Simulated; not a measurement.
# ScH3Br2: one candidate of a structure search, part 2 of 3

The task: take a trial cell of ScH3Br2 to zero force and stress.

DFT PBE, scalar-relativistic, plane waves, PAW. The steps go on from the part before.

## 4. Coarse relaxation, continued

The end of the coarse run is made exact in the group found at a tolerance of 0.06 Å and reduced to its primitive cell.

Input file input.yaml:

```yaml
crystal:
  lattice:
    - [5.0472873893, 0.0, 0.0]
    - [-2.5236436946, 4.3710790993, 0.0]
    - [0.0, 0.0, 3.8630321526]
  atoms:
    - { symbol: Sc, position: [0.0, 0.0, 0.0] }
    - { symbol: H, position: [0.5, 0.0, 0.5] }
    - { symbol: H, position: [0.5, 0.5, 0.5] }
    - { symbol: H, position: [0.0, 0.5, 0.5] }
    - { symbol: Br, position: [0.3333333333, 0.6666666667, 0.0] }
    - { symbol: Br, position: [0.6666666667, 0.3333333333, 0.0] }
basis:
  ecutwfc: 420
kpoints:
  mp_grid: { grid: [6, 6, 4] }
hamiltonian:
  xc: pbe
scf:
  occupations: { method: gaussian, width: 0.1 }
  lower_state_search: "off"
output:
  forces: true
  stress: true
  eigenvalues: true
relax:
  adjacent_minimum: "off"
  f_tol: 0.04
  max_steps: 70
  cell: { stress_tol: 0.4 }
```

The run is started by

```sh
$ dft run input.yaml --threads 1 --pin off --max-ram 2560MiB --backend cpu --events-out ev --progress --plain --runs-dir out
```

What it wrote (excerpt; [...] marks lines left out):

```text
[...]
relax step   5: F+E_penalty+E_count = -7745.77744664 eV  Δ(F+E_penalty+E_count) = +6.321e-4 eV  max|allowed force component| = 4.934e-17 eV/Å  Δτ_max = 0.0000 Å  P = -0.124 GPa  Ω = 83.214 Å³  stress off target by 2.32e-1 GPa  SCF on the basis re-selected at this cell (its energy is not [...]
SCF converged after 7 iterations
Free energy (F): -7745.777447 eV
[...]
E sigma→0 (E₀):  -7745.766440 eV
[...]
    - [0.0, 0.0, 3.681156266519035]
  atoms:
    - { symbol: Sc, position: [-2.7352861290608463e-35, 2.7996930681999214e-34, 0.0] }
    - { symbol: H, position: [0.49999999999999994, 0.0, 0.4999999999999999] }
    - { symbol: H, position: [0.5, 0.5, 0.4999999999999999] }
    - { symbol: H, position: [-2.7755575615628914e-17, 0.49999999999999994, 0.4999999999999999] }
    - { symbol: Br, position: [0.33333333333333326, 0.6666666666666666, 0.0] }
    - { symbol: Br, position: [0.6666666666666667, 0.3333333333333333, 0.0] }
```

It took 9.3 s on 1 thread of AMD EPYC 7B13 (Zen 3), shared host; peak memory 0.4 GiB.

## 5. Coarse relaxation, continued

The end of the coarse run is made exact in the group found at a tolerance of 0.06 Å and reduced to its primitive cell.

Edit input.yaml of step 4 so:

```diff
@@ -2,5 +2,5 @@
   lattice:
-    - [5.0472873893, 0.0, 0.0]
-    - [-2.5236436946, 4.3710790993, 0.0]
-    - [0.0, 0.0, 3.8630321526]
+    - [5.1090648233, 0.0, 0.0]
+    - [-2.5545324117, 4.4245799266, 0.0]
+    - [0.0, 0.0, 3.6811562665]
   atoms:
@@ -15,3 +15,3 @@
 kpoints:
-  mp_grid: { grid: [6, 6, 4] }
+  mp_grid: { grid: [6, 6, 6] }
 hamiltonian:
```

The run is started by

```sh
$ dft run input.yaml --threads 1 --pin off --max-ram 2560MiB --backend cpu --events-out ev --progress --plain --runs-dir out
```

What it wrote (excerpt; [...] marks lines left out):

```text
[...]
relax step   5: F+E_penalty+E_count = -7745.70700461 eV  Δ(F+E_penalty+E_count) = -1.348e-3 eV  max|allowed force component| = 2.498e-16 eV/Å  Δτ_max = 0.0000 Å  P = -0.062 GPa  Ω = 85.602 Å³  stress off target by 8.29e-2 GPa  SCF on the basis re-selected at this cell (its energy is not [...]
SCF converged after 6 iterations
Free energy (F): -7745.707005 eV
[...]
E sigma→0 (E₀):  -7745.695958 eV
[...]
  atoms:
    - { symbol: Sc, position: [4.060825602179581e-35, -1.0307665767423943e-34, -7.947706146946966e-38] }
    - { symbol: H, position: [0.5, 5.3226468464668245e-28, 0.5] }
    - { symbol: H, position: [0.5, 0.49999999999999994, 0.5] }
    - { symbol: H, position: [-5.566543926630892e-17, 0.5, 0.5] }
    - { symbol: Br, position: [0.33333333333333326, 0.6666666666666667, 9.62964972193618e-35] }
    - { symbol: Br, position: [0.6666666666666667, 0.33333333333333337, -4.81482486096809e-35] }
```

Wall time 11 s (1 thread of AMD EPYC 7B13 (Zen 3), shared host); peak memory 0.43 GiB.

## 6. Spin check on a coarse mesh

Input file input.yaml:

```yaml
crystal:
  lattice:
    - [5.0575171146, 0.0, 0.0]
    - [-2.5287585573, 4.3799383013, 0.0]
    - [0.0, 0.0, 3.8643806773]
  atoms:
    - { symbol: Sc, position: [0.0, 0.0, 0.0], spin: 1.0 }
    - { symbol: H, position: [0.5, 0.0, 0.5] }
    - { symbol: H, position: [0.5, 0.5, 0.5] }
    - { symbol: H, position: [0.0, 0.5, 0.5] }
    - { symbol: Br, position: [0.3333333333, 0.6666666667, 0.0] }
    - { symbol: Br, position: [0.6666666667, 0.3333333333, 0.0] }
basis:
  ecutwfc: 420
kpoints:
  mp_grid: { grid: [6, 6, 4] }
hamiltonian:
  xc: pbe
scf:
  occupations: { method: gaussian, width: 0.1 }
  lower_state_search: "off"
output:
  forces: true
  stress: true
  eigenvalues: true
  populations: true
magnetization:
  spin_polarized: true
```

The run is started by

```sh
$ dft run input.yaml --threads 1 --pin off --max-ram 2560MiB --backend cpu --events-out ev --progress --plain --runs-dir out
```

What it wrote (excerpt; [...] marks lines left out):

```text
[...]
SCF converged after 20 iterations
Magnetization: 0.0001 μB (14.0000 up, 14.0000 down)
Absolute magnetization: 0.0001 μB (∫|ρ↑−ρ↓|, with the PAW one-centre terms)
Spin contamination: 0.0000 ħ² per cell (⟨S²⟩ above its minimum at these occupations)
[...]
--- Löwdin populations: 6 sites ---
  site symbol       q [e]    m [muB]
     0     Sc     10.2767     0.0000
     1      H      1.1633     0.0000
     2      H      1.1633     0.0000
     3      H      1.1633     0.0000
     4     Br      6.9773     0.0000
     5     Br      6.9773     0.0000
  spilling = 0.009960 (of n_electrons = 28.000000)
```

It took 8.3 s on 1 thread of AMD EPYC 7B13 (Zen 3), shared host; peak memory 0.44 GiB.

Site by site:

```csv
atom,Löwdin electrons
Sc1,10.28
H2,1.16
H3,1.16
H4,1.16
Br5,6.98
Br6,6.98
```

The Löwdin counts miss 0.28 of the 28 electrons, which the atomic orbitals do not span, so they are no charges.

The same cell is solved with trial moments on Sc. The largest site moment that stays is 0.00 μB and the cell's total 0.00 μB. The workflow keeps spin only above 0.25 μB on a site, so the next run goes without spin.

[end of part 2 of 3]
